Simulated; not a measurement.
# Nb3Tl: a trial structure relaxed, part 3 of 3

Where does Nb3Tl go from the start given, Ni3Sn (D0_19) type (P6_3/mmc, No. 194)?

DFT PBE, scalar-relativistic, plane waves, PAW. The steps go on from the part before.

### Step 4. Full relaxation

File input.yaml:

```yaml
crystal:
  lattice:
    - [6.0377752227, 0.0, 0.0]
    - [-3.0188876114, 5.2288667252, 0.0]
    - [0.0, 0.0, 4.9160539442]
  atoms:
    - { symbol: Nb, position: [0.8437603907, 0.6875207815, 0.25] }
    - { symbol: Nb, position: [0.1562396093, 0.8437603907, 0.75] }
    - { symbol: Nb, position: [0.3124792185, 0.1562396093, 0.25] }
    - { symbol: Nb, position: [0.1562396093, 0.3124792185, 0.75] }
    - { symbol: Nb, position: [0.8437603907, 0.1562396093, 0.25] }
    - { symbol: Nb, position: [0.6875207815, 0.8437603907, 0.75] }
    - { symbol: Tl, position: [0.3333333333, 0.6666666667, 0.25] }
    - { symbol: Tl, position: [0.6666666667, 0.3333333333, 0.75] }
basis:
  ecutwfc: 420
kpoints:
  mp_grid: { grid: [6, 6, 8] }
hamiltonian:
  xc: pbe
scf:
  occupations: { method: gaussian, width: 0.1 }
output:
  forces: true
  stress: true
  eigenvalues: true
relax:
  adjacent_minimum: "off"
  f_tol: 0.01
  max_steps: 80
  cell: { stress_tol: 0.05 }
```

Run with:

```
$ dft run input.yaml --threads 1 --pin off --max-ram 2560MiB --backend cpu --events-out ev --progress --plain --runs-dir out
```

The log of the run:

```text
Warning: RAYON_NUM_THREADS=1 ignored (pool sized by the plan → 1); use --threads N
Engine: dft, x86_64-unknown-linux-gnu
Pseudopotentials: kind: paw
Pseudopotential: Nb, paw, valence charge 13, recommended cutoff 420 eV (normal), Nb.paw
Pseudopotential: Tl, paw, valence charge 13, recommended cutoff 420 eV (normal), Tl.paw
Functional definition: PBE
  parameter kappa = 0.804
  parameter beta = 0.06672455060314922
  exchange = pbe_x(kappa = kappa, mu = beta*pi^2/3)
  correlation = pbe_c(beta = beta)
Crystal: 8 atoms, lattice volume = 155.203 Å³
Basis set: ecut = 420 eV, 2987 PW (Γ), exchange–correlation on 90×90×72 points (8 copies of the dense FFT grid, shifted against one another)
Bands: 63, of which v1, the nominal top of the filled ones, is band 52 counted from 1 (51 counted from 0)
Symmetry: 24 space group operations
Space group: P63/mmc (ITA 194), of the structure as read, at distance tolerance 5.4e-5 Å
k-points: 35 of 288
Non-local potential: Nb, projectors of the file, l = 0: 3, l = 1: 2, l = 2: 2, l = 3: 1
Non-local potential: Tl, projectors of the file, l = 0: 2, l = 1: 2, l = 2: 2, l = 3: 1
PAW form: soft (Blöchl's): semilocal exchange-correlation on the pseudo side does not see the compensation charge
PAW one-centre angular grid: Nb, 590 points (default); XC on 64 Gauss nodes
PAW one-centre angular grid: Tl, 590 points (default); XC on 64 Gauss nodes
Initial density: superposition of atomic densities (neutral atoms: chi_scale 0, normalization atom), corrected by the library's trained network
Initial wavefunctions: pseudopotential atomic-orbital guess
Functional: x = pbe(κ = 0.804, μ = 0.2195149727645171), c = pbe(β = 0.06672455060314922)
SCF iter   1: F=—  HF=-50200.017828 eV  |F-HF|=—  |Δ(HF+E_count)|=         —  Δρ=3.92e-3  dr2=5.41e-2  ethr=1.77e-3  ⟨swp⟩=5.8  Hψ=8286  notcnv=0
preconditioner: auto → Kerker (q_TF=auto, 2.552 Å⁻¹)  [metal: Δε(μ)=0.005 eV  Ē_g=7.207 eV  σ=0.100 eV  W_gap=0.03  n_scr=44 (ndim 8)  ℏωp=22.3 eV  f_vac=0.000  D(μ)=11.77/eV (n_scr^D=136)]
SCF iter   2: F=—  HF=-50200.010604 eV  |F-HF|=—  |Δ(HF+E_count)|=   7.22e-3  Δρ=2.22e-3  dr2=1.84e-2  ethr=5.20e-5  ⟨swp⟩=1.0  Hψ=2556  notcnv=0
SCF iter   3: F=—  HF=-50200.006978 eV  |F-HF|=—  |Δ(HF+E_count)|=   3.63e-3  Δρ=3.26e-4  dr2=2.75e-4  ethr=1.77e-5  ⟨swp⟩=2.0  Hψ=2726  notcnv=0
SCF iter   4: F=—  HF=-50200.006925 eV  |F-HF|=—  |Δ(HF+E_count)|=   5.28e-5  Δρ=7.76e-5  dr2=8.45e-6  ethr=2.65e-7  ⟨swp⟩=2.0  Hψ=2751  notcnv=0
SCF iter   5: F=—  HF=-50200.007098 eV  |F-HF|=—  |Δ(HF+E_count)|=   1.73e-4  Δρ=1.34e-5  dr2=3.43e-7  ethr=8.13e-9  ⟨swp⟩=2.2  Hψ=2888  notcnv=0
SCF iter   6: F=-50200.007098 eV  HF=-50200.007098 eV  |F-HF|=3.48e-9  |Δ(HF+E_count)|=   3.31e-8  Δρ=2.48e-6  dr2=1.02e-8  ethr=9.62e-11  ⟨swp⟩=8.8  Hψ=8109  notcnv=0
SCF 1 converged in 6 iterations: F = -50200.007098 eV  dr2 = 1.02e-8
relax step   1: F+E_penalty+E_count = -50200.00709811 eV  Δ(F+E_penalty+E_count) = +0.000e0 eV  max|allowed force component| = 4.854e-2 eV/Å  Δτ_max = 0.0000 Å  P = -0.003 GPa  Ω = 155.203 Å³  (6 SCF iters, dr2 threshold 1.00e-7 eV, accepted)
Crystal: 8 atoms, lattice volume = 154.901 Å³
Basis set: ecut = 420 eV, 2963 PW (Γ), exchange–correlation on 90×90×72 points (8 copies of the dense FFT grid, shifted against one another)
Initial density: handed on by an earlier stage of this run
Initial wavefunctions: those handed on with the density
iter 1 solved again at ethr=4.92e-6 eV; its pass at ethr=3.10e-3 eV (dr2=5.12e-3 eV) is discarded
SCF iter   1: F=—  HF=-50200.012515 eV  |F-HF|=—  |Δ(HF+E_count)|=         —  Δρ=1.87e-3  dr2=4.95e-3  ethr=4.92e-6  ⟨swp⟩=2.0  Hψ=10677  notcnv=0
preconditioner: auto → Kerker (q_TF=auto, 2.553 Å⁻¹)  [metal: Δε(μ)=0.032 eV  Ē_g=7.265 eV  σ=0.100 eV  W_gap=0.18  n_scr=44 (ndim 8)  ℏωp=22.3 eV  f_vac=0.000  D(μ)=10.79/eV (n_scr^D=130)]
SCF iter   2: F=—  HF=-50200.011803 eV  |F-HF|=—  |Δ(HF+E_count)|=   7.11e-4  Δρ=1.09e-3  dr2=1.80e-3  ethr=4.76e-6  ⟨swp⟩=1.0  Hψ=2206  notcnv=0
SCF iter   3: F=—  HF=-50200.011439 eV  |F-HF|=—  |Δ(HF+E_count)|=   3.64e-4  Δρ=1.43e-4  dr2=2.98e-5  ethr=1.73e-6  ⟨swp⟩=2.0  Hψ=2702  notcnv=0
SCF iter   4: F=—  HF=-50200.011620 eV  |F-HF|=—  |Δ(HF+E_count)|=   1.81e-4  Δρ=2.84e-5  dr2=9.10e-7  ethr=2.87e-8  ⟨swp⟩=2.1  Hψ=3066  notcnv=0
iter 5 did not close the SCF: its close was put off for the readings that it lacked (scf_convergence_deferred on its scf_iter line)
SCF iter   5: F=-50200.011620 eV  HF=-50200.011620 eV  |F-HF|=6.85e-9  |Δ(HF+E_count)|=   2.90e-8  Δρ=4.05e-6  dr2=2.23e-8  ethr=8.75e-10  ⟨swp⟩=2.1  Hψ=3182  notcnv=0
SCF iter   6: F=-50200.011620 eV  HF=-50200.011620 eV  |F-HF|=2.55e-10  |Δ(HF+E_count)|=  6.33e-10  Δρ=1.05e-6  dr2=1.20e-9  ethr=2.14e-11  ⟨swp⟩=1.9  Hψ=6265  notcnv=0
SCF 2 converged in 6 iterations: F = -50200.011620 eV  dr2 = 1.20e-9
relax step   2: F+E_penalty+E_count = -50200.01161998 eV  Δ(F+E_penalty+E_count) = -4.522e-3 eV  max|allowed force component| = 2.184e-2 eV/Å  Δτ_max = 0.0053 Å  P = +0.167 GPa  Ω = 154.901 Å³  energy of the carried Pulay correction = +8.121e-5 eV  (6 SCF iters, dr2 threshold 8.00e-7 eV, accepted)
Crystal: 8 atoms, lattice volume = 155.329 Å³
Basis set: ecut = 420 eV, 2975 PW (Γ), exchange–correlation on 90×90×72 points (8 copies of the dense FFT grid, shifted against one another)
iter 1 solved again at ethr=3.07e-7 eV; its pass at ethr=3.10e-3 eV (dr2=3.19e-4 eV) is discarded
SCF iter   1: F=—  HF=-50200.012249 eV  |F-HF|=—  |Δ(HF+E_count)|=         —  Δρ=5.46e-4  dr2=4.21e-4  ethr=3.07e-7  ⟨swp⟩=2.5  Hψ=9242  notcnv=0
preconditioner: auto → Kerker (q_TF=auto, 2.552 Å⁻¹)  [metal: Δε(μ)=0.023 eV  Ē_g=7.256 eV  σ=0.100 eV  W_gap=0.13  n_scr=44 (ndim 8)  ℏωp=22.3 eV  f_vac=0.000  D(μ)=10.91/eV (n_scr^D=130)]
SCF iter   2: F=—  HF=-50200.012191 eV  |F-HF|=—  |Δ(HF+E_count)|=   5.86e-5  Δρ=3.15e-4  dr2=1.49e-4  ethr=3.07e-7  ⟨swp⟩=1.3  Hψ=2218  notcnv=0
SCF iter   3: F=—  HF=-50200.012160 eV  |F-HF|=—  |Δ(HF+E_count)|=   3.09e-5  Δρ=4.41e-5  dr2=4.22e-6  ethr=1.43e-7  ⟨swp⟩=2.0  Hψ=2649  notcnv=0
iter 4 did not close the SCF: its close was put off for the readings that it lacked (scf_convergence_deferred on its scf_iter line)
SCF iter   4: F=-50200.012158 eV  HF=-50200.012159 eV  |F-HF|=3.78e-8  |Δ(HF+E_count)|=   1.21e-6  Δρ=1.34e-5  dr2=2.00e-7  ethr=4.06e-9  ⟨swp⟩=2.0  Hψ=2679  notcnv=0
iter 5 did not close the SCF: its close was put off for the readings that it lacked (scf_convergence_deferred on its scf_iter line)
SCF iter   5: F=-50200.012159 eV  HF=-50200.012159 eV  |F-HF|=5.54e-9  |Δ(HF+E_count)|=   1.49e-8  Δρ=2.59e-6  dr2=1.11e-8  ethr=1.92e-10  ⟨swp⟩=2.0  Hψ=3172  notcnv=0
SCF iter   6: F=-50200.012159 eV  HF=-50200.012159 eV  |F-HF|=1.02e-10  |Δ(HF+E_count)|=   1.48e-9  Δρ=5.55e-7  dr2=3.78e-10  ethr=1.07e-11  ⟨swp⟩=1.0  Hψ=6324  notcnv=0
SCF 3 converged in 6 iterations: F = -50200.012159 eV  dr2 = 3.78e-10
relax step   3: F+E_penalty+E_count = -50200.01215851 eV  Δ(F+E_penalty+E_count) = -5.385e-4 eV  max|allowed force component| = 4.998e-3 eV/Å  Δτ_max = 0.0025 Å  P = -0.173 GPa  Ω = 155.329 Å³  energy of the carried Pulay correction = -3.380e-5 eV  (6 SCF iters, dr2 threshold 5.13e-7 eV, accepted)
[... 11 lines left out ...]
relax step   4: F+E_penalty+E_count = -50200.01197817 eV  Δ(F+E_penalty+E_count) = +1.803e-4 eV  max|allowed force component| = 3.342e-2 eV/Å  Δτ_max = 0.0028 Å  P = +0.103 GPa  Ω = 155.147 Å³  energy of the carried Pulay correction = +1.518e-5 eV  (6 SCF iters, dr2 threshold 7.81e-8 eV, rejected (line search))
[... 11 lines left out ...]
relax step   5: F+E_penalty+E_count = -50200.01230798 eV  Δ(F+E_penalty+E_count) = -1.495e-4 eV  max|allowed force component| = 2.221e-4 eV/Å  Δτ_max = 0.0001 Å  P = -0.008 GPa  Ω = 155.148 Å³  energy of the carried Pulay correction = +1.488e-5 eV  (7 SCF iters, accepted)
Initial wavefunctions: pseudopotential atomic-orbital guess (no wavefunctions were taken with the density)
iter 1 solved again at ethr=7.41e-9 eV; its pass at ethr=3.10e-3 eV (dr2=7.70e-6 eV) is discarded
SCF iter   1: F=—  HF=-50200.012289 eV  |F-HF|=—  |Δ(HF+E_count)|=         —  Δρ=1.69e-5  dr2=4.51e-8  ethr=7.41e-9  ⟨swp⟩=3.4  Hψ=14861  notcnv=0
preconditioner: auto → Kerker (q_TF=auto, 2.552 Å⁻¹)  [metal: Δε(μ)=0.024 eV  Ē_g=7.259 eV  σ=0.100 eV  W_gap=0.13  n_scr=44 (ndim 8)  ℏωp=22.3 eV  f_vac=0.000  D(μ)=10.93/eV (n_scr^D=130)]
SCF iter   2: F=—  HF=-50200.012289 eV  |F-HF|=—  |Δ(HF+E_count)|=   4.84e-7  Δρ=8.87e-6  dr2=1.22e-8  ethr=4.33e-11  ⟨swp⟩=2.0  Hψ=3070  notcnv=0
iter 3 did not close the SCF: its close was put off for the readings that it lacked (scf_convergence_deferred on its scf_iter line)
SCF iter   3: F=-50200.012289 eV  HF=-50200.012289 eV  |F-HF|=3.64e-11  |Δ(HF+E_count)|=   1.05e-7  Δρ=3.37e-7  dr2=4.76e-11  ethr=1.17e-11  ⟨swp⟩=2.5  Hψ=4002  notcnv=0
iter 4 did not close the SCF: its close was put off for the readings that it lacked (scf_convergence_deferred on its scf_iter line)
SCF iter   4: F=-50200.012289 eV  HF=-50200.012289 eV  |F-HF|=2.18e-11  |Δ(HF+E_count)|=  5.82e-11  Δρ=5.01e-8  dr2=2.11e-12  ethr=1.00e-12  ⟨swp⟩=1.0  Hψ=2205  notcnv=0
iter 5 did not close the SCF: its close was put off for the readings that it lacked (scf_convergence_deferred on its scf_iter line)
SCF iter   5: F=-50200.012289 eV  HF=-50200.012289 eV  |F-HF|=7.28e-12  |Δ(HF+E_count)|=  1.46e-11  Δρ=1.19e-8  dr2=1.98e-13  ethr=1.00e-12  ⟨swp⟩=1.0  Hψ=2205  notcnv=0
iter 6 did not close the SCF: its close was put off for the readings that it lacked (scf_convergence_deferred on its scf_iter line)
SCF iter   6: F=-50200.012289 eV  HF=-50200.012289 eV  |F-HF|=2.18e-11  |Δ(HF+E_count)|=  7.28e-12  Δρ=2.73e-9  dr2=1.16e-14  ethr=1.00e-12  ⟨swp⟩=1.0  Hψ=2205  notcnv=0
SCF iter   7: F=-50200.012289 eV  HF=-50200.012289 eV  |F-HF|=1.46e-11  |Δ(HF+E_count)|=  2.18e-11  Δρ=6.21e-10  dr2=9.22e-16  ethr=1.00e-12  ⟨swp⟩=1.3  Hψ=4661  notcnv=0
SCF 6 converged in 7 iterations: F = -50200.012289 eV  dr2 = 9.22e-16
relax step   6: F+E_penalty+E_count = -50200.01228923 eV  Δ(F+E_penalty+E_count) = +1.876e-5 eV  max|allowed force component| = 2.250e-4 eV/Å  Δτ_max = 0.0000 Å  P = -0.008 GPa  Ω = 155.148 Å³  stress off target by 1.67e-2 GPa  SCF on the basis re-selected at this cell (its energy is not comparable with the rows above)  (7 SCF iters)
basis re-selected at this cell: Δ(F+E_penalty+E_count) = +1.876e-5 eV, ΔP = -0.000 GPa vs the last step (what re-selecting the basis moved, of the pressure what is left beyond the Pulay correction that the steps carried, after the strain that the cell walked since its last selection, with what the two solves' SCF thresholds leave and, on support functions, any second-order correction that the steps lacked; it is no measure of the basis error at this ecutwfc). This SCF's stress stands 1.67e-2 GPa from its target on what of the cell is left free (relax.cell.stress_tol is 5.00e-2 GPa) and its largest allowed force component is 2.25e-4 eV/Å (relax.f_tol is 1.00e-2 eV/Å): within both
SCF converged after 7 iterations
Free energy (F): -50200.012289 eV
Harris-Foulkes:  -50200.012289 eV  (|F-HF|=1.46e-11)
Internal energy: -50199.957644 eV  (E = F + TS)
E sigma→0 (E₀):  -50199.984966 eV
Entropy (-TS):   -0.054646 eV (-6.831 meV/atom)
Fermi energy:    16.615112 eV
--- Per-component energies (eV) ---
  E_band       = -346.613738
  E_kinetic    = 3039.312733
  E_local      = -5795.519919  (includes V_loc(G=0)·N_el)
  E_nonlocal   = 1354.027786
  E_hartree    = 1909.027358
  E_xc         = -1511.826487
  E_vxc        = -1559.610796  (∫ρ·V_xc dr)
  E_paw        = -38776.554671  (= ΣΔE_a)
  E_vpaw       = -1202.878363  (= ΣTr[D̂ρ^β])
  E_aug_tail   = 0.000105  (compensation charges beyond the density's cutoff)
  E_ewald      = -10418.424550
  E_smearing   = -0.054646  (= −TS)
  E_closure    = -0.000000  (closes the sum)
  Σ components = -50200.012289   (vs F -50200.012289, Δ=0.00e0)
--- Forces (eV/Å), atoms counted from 1 ---
  atom   1  Nb     0.00000000    -0.00022505     0.00000000
  atom   2  Nb     0.00019490    -0.00011252     0.00000000
  atom   3  Nb     0.00019490     0.00011252     0.00000000
  atom   4  Nb    -0.00000000     0.00022505    -0.00000000
  atom   5  Nb    -0.00019490     0.00011252    -0.00000000
  atom   6  Nb    -0.00019490    -0.00011252    -0.00000000
  atom   7  Tl     0.00000000     0.00000000    -0.00000000
  atom   8  Tl     0.00000000    -0.00000000     0.00000000
  max |Σ_I F_I| component: 6.95e-18 eV/Å
--- Stress (GPa, compression-positive) ---
       -0.003829       0.000000       0.000000
        0.000000      -0.003829      -0.000000
        0.000000      -0.000000      -0.016684
  P = ⅓ Tr σ = -0.0081 GPa (-0.081 kbar)
--- Band table (eV; the first three rows and the last of 35) ---
  k-point 0: bands = ["-38.0968", "-37.9555", "-37.9555", "-37.9432", "-37.8803", "-37.8803", "-14.6303", "-14.5776", "-14.4157", "-14.3357", "-14.3357", "-14.2637", "-14.2637", "-14.2340", "-14.2340", "-14.0231", "-13.7812", "-13.7812", "-13.7395", "-13.6959", "-13.6959", "-13.6908", "-13.6908", "-13.6389", "5.1054", "5.1054", "5.1207", "5.1568", "5.1568", "5.1635", "5.1635", "5.1691", "5.2963", "5.2963", "7.7560", "9.4756", "13.0126", "13.5549", "14.1206", "14.1568", "14.1568", "14.3659", "14.3659", "14.8675", "14.8675", "15.3737", "15.3737", "15.7677", "15.7898", "16.3892", "16.4856", "16.7374", "16.7374", "16.7815", "16.7815", "18.8230", "18.8230", "19.0122", "19.0122", "19.0521", "19.0521", "19.4123", "19.4697"]
  k-point 1: bands = ["-38.0910", "-37.9526", "-37.9526", "-37.9491", "-37.8832", "-37.8832", "-14.6269", "-14.5756", "-14.3971", "-14.3971", "-14.3915", "-14.2897", "-14.2897", "-14.1506", "-14.1506", "-14.0126", "-13.7785", "-13.7785", "-13.7506", "-13.6921", "-13.6921", "-13.6913", "-13.6913", "-13.6714", "5.1070", "5.1070", "5.1258", "5.1273", "5.1273", "5.1719", "5.1930", "5.1930", "5.2910", "5.2910", "7.8599", "9.4221", "13.2371", "13.3184", "13.9657", "14.2020", "14.2020", "14.3602", "14.3602", "14.8352", "14.8352", "15.2614", "15.3980", "15.3980", "16.2718", "16.5147", "16.6383", "16.6837", "16.6837", "16.8999", "16.8999", "18.6909", "18.6909", "18.7970", "18.7970", "19.2458", "19.2535", "19.2535", "19.4207"]
  k-point 2: bands = ["-38.0746", "-37.9660", "-37.9445", "-37.9445", "-37.8914", "-37.8914", "-14.6176", "-14.5748", "-14.4591", "-14.4591", "-14.3514", "-14.3514", "-14.3171", "-14.0264", "-14.0264", "-13.9825", "-13.7820", "-13.7761", "-13.7761", "-13.7630", "-13.6953", "-13.6953", "-13.6854", "-13.6854", "5.1041", "5.1041", "5.1096", "5.1096", "5.1393", "5.1771", "5.2186", "5.2186", "5.2772", "5.2772", "8.1454", "9.2972", "12.8365", "13.4404", "13.9162", "14.2856", "14.2856", "14.3112", "14.3112", "14.8821", "14.8821", "15.1073", "15.4868", "15.4868", "15.9327", "16.4467", "16.4467", "16.8856", "17.1196", "17.1196", "17.4623", "18.4689", "18.4689", "18.6313", "18.6313", "18.7619", "19.2615", "19.2615", "19.3552"]
  k-point 34: bands = ["-38.0009", "-38.0009", "-37.9379", "-37.9379", "-37.9180", "-37.9180", "-14.4490", "-14.4490", "-14.4421", "-14.4421", "-14.4152", "-14.4152", "-14.0086", "-14.0086", "-13.9441", "-13.9441", "-13.9162", "-13.9162", "-13.8256", "-13.8256", "-13.7777", "-13.7777", "-13.7637", "-13.7637", "5.1709", "5.1709", "5.2089", "5.2089", "5.2184", "5.2184", "5.2227", "5.2227", "5.2502", "5.2502", "9.5712", "9.5712", "12.6542", "12.6542", "13.7339", "13.7339", "13.9008", "13.9008", "14.9300", "14.9300", "15.0267", "15.0267", "15.3243", "15.3243", "15.6383", "15.6383", "16.1007", "16.1007", "16.9986", "16.9986", "17.2838", "17.2838", "18.5723", "18.5723", "18.7616", "18.7616", "19.0190", "19.0190", "19.4620"]
--- Relaxed structure (5 steps of the walk, 4 accepted, 1 SCFs on fresh bases) ---
  F+E_penalty+E_count = -50200.01228923 eV   max|allowed force component| = 2.250e-4 eV/Å   (the final SCF, on the basis selected at the relaxed cell)
  cell:  # Å, volume = 155.1479 Å³
    - [6.059661661290898, 2.8972109655232227e-11, 2.106935608923597e-30]
    - [-3.0298308306705395, 5.247820937002045, 3.812708937733468e-19]
    - [1.8792539190980303e-33, 3.5846166667728353e-19, 4.878861239044032]
  atoms:
    - { symbol: Nb, position: [0.8434786283183486, 0.6869572566366969, 0.25000000000000006] }
    - { symbol: Nb, position: [0.1565213716816516, 0.8434786283183484, 0.7500000000000001] }
    - { symbol: Nb, position: [0.3130427433633033, 0.15652137168165164, 0.25000000000000006] }
    - { symbol: Nb, position: [0.15652137168165167, 0.3130427433633033, 0.7500000000000001] }
    - { symbol: Nb, position: [0.8434786283183486, 0.15652137168165164, 0.25000000000000006] }
    - { symbol: Nb, position: [0.6869572566366968, 0.8434786283183485, 0.7500000000000001] }
    - { symbol: Tl, position: [0.33333333333333337, 0.6666666666666667, 0.25000000000000006] }
    - { symbol: Tl, position: [0.6666666666666669, 0.33333333333333337, 0.7500000000000001] }
```

It took 90 s on 1 thread of AMD EPYC 7R43 (Zen 3), shared host; peak memory 0.61 GiB.

Relaxation path:

| step | E - E(step 1) (eV/cell) | largest force component (eV/Å) | pressure (GPa) | volume (Å³) |
| --- | --- | --- | --- | --- |
| 1 | 0.0000 | 0.0485 | 0.00 | 155.20 |
| 2 | -0.0045 | 0.0218 | 0.17 | 154.90 |
| 3 | -0.0051 | 0.0050 | -0.17 | 155.33 |
| 4 | -0.0049 | 0.0334 | 0.10 | 155.15 |
| 5 | -0.0052 | 0.0002 | -0.01 | 155.15 |
| 6 | -0.0052 | 0.0002 | -0.01 | 155.15 |

Step 1 is the start. Step 6 repeats the geometry before it on a plane-wave basis chosen anew for that cell, so its energy need not be comparable with the rows above. Step 4 was tried and not accepted.

|  | before | after | change |
| --- | --- | --- | --- |
| a (Å) | 6.038 | 6.060 | +0.4 % |
| b (Å) | 6.038 | 6.060 | +0.4 % |
| c (Å) | 4.916 | 4.879 | -0.8 % |
| volume (Å³/atom) | 19.40 | 19.39 | 0.0 % |
| shortest distance (Å) | 2.830 | 2.845 | +0.5 % |
| space group (0.01 Å) | P6_3/mmc | P6_3/mmc | same |

The run keeps the 24 symmetry operations of the start, so it could not have lowered the symmetry.

### Step 5. Results

This closing draws on all 3 parts. Changes of volume or cell count from the first structure of part 1.

Formation energies count from the elements, computed with the same settings in runs not shown here.

```
                          quantity                                                                       value
                              cell  a = 6.060 Å, b = 6.060 Å, c = 4.879 Å, α = 90.00°, β = 90.00°, γ = 120.00°
                       space group                                                          P6_3/mmc (No. 194)
                            volume                                                               19.39 Å³/atom
                   gap on the mesh                                                                none (metal)
formation energy from the elements                                                              +0.253 eV/atom
```

The space group stayed P6_3/mmc, and from the first guess the volume went from 18.73 to 19.39 Å³/atom. The formation energy of +0.25 eV/atom is positive, so the elements lie lower than this structure; another structure of the compound can lie lower. Spin-orbit coupling is left out for Tl.
